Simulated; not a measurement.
# A two-dimensional sheet of InPF₂ of the chair type: a line through an energy map

Program: an electronic-structure code. Level of theory: DFT PBE+D3(BJ), scalar-relativistic, plane waves, PAW. These are calculated values, not measurements.

## Step 1: The system as given

It takes space group P3m1 (No. 156, trigonal). Conventional cell: a = 4.081 Å, b = 4.081 Å, c = 32.000 Å, α = 90.00°, β = 90.00°, γ = 120.00°. Around In (site symmetry 3m) lie 1 F at 1.80 Å and 3 P at 2.45 Å. P (site symmetry 3m) has 1 F at 1.51 Å as nearest neighbours. F (site symmetry 3m) has 1 In at 1.80 Å as nearest neighbours. F (site symmetry 3m) has 1 P at 1.51 Å as nearest neighbours.

Structure file:

```
In P F
1.0
     4.08100    0.00000    0.00000
    -2.04050    3.53425    0.00000
     0.00000    0.00000   32.00000
In P F
1 1 2
Direct
  0.33333 0.66667 0.51105
  0.66667 0.33333 0.49015
  0.33333 0.66667 0.56745
  0.66667 0.33333 0.44307
```


## Step 2: The scan

Atoms count from 1 in the order of the input.

The lattice constant and the thickness of a sheet are varied, nothing relaxed.

- lattice constant a of the sheet (both vectors scaled alike): 7 values from 4.081 to 4.602 Å
- thickness: height of F3 above F4, all heights scaled alike: 7 values from 3.980 to 4.654 Å

Nothing else is relaxed. Points are written as (first, second).

## Step 3: The run at (4.081 Å, 3.980 Å)

The sheet is isolated along c: the input cuts the Coulomb interaction between periodic copies.

Input file input.yaml:

```yaml
crystal:
  lattice:
    - [4.081, 0.0, 0.0]
    - [-2.0405, 3.5342496728, 0.0]
    - [0.0, 0.0, 32.0]
  atoms:
    - { symbol: In, position: [0.3333333333, 0.6666666667, 0.5110544686] }
    - { symbol: P, position: [0.6666666667, 0.3333333333, 0.4901544725] }
    - { symbol: F, position: [0.3333333333, 0.6666666667, 0.5674455796] }
    - { symbol: F, position: [0.6666666667, 0.3333333333, 0.4430705796] }
  periodic: [true, true, false]
basis:
  ecutwfc: 420
kpoints:
  mp_grid: { grid: [9, 9, 1] }
hamiltonian:
  xc: pbe
  dispersion: d3bj
scf:
  occupations: { method: gaussian, width: 0.02 }
output:
  forces: true
  stress: true
  eigenvalues: true
  write_density: true
  write_potential: true
  elf: true
  volumetric_format: npy
```

Started as:

```bash
$ dft run input.yaml --threads 1 --pin off --max-ram 3072MiB --backend cpu --events-out ev --progress --plain --runs-dir out
```

What time and memory should one allow on 1 thread of AMD EPYC 7R43 (Zen 3), shared host?

About 15 s, with a peak of 0.58 GiB.
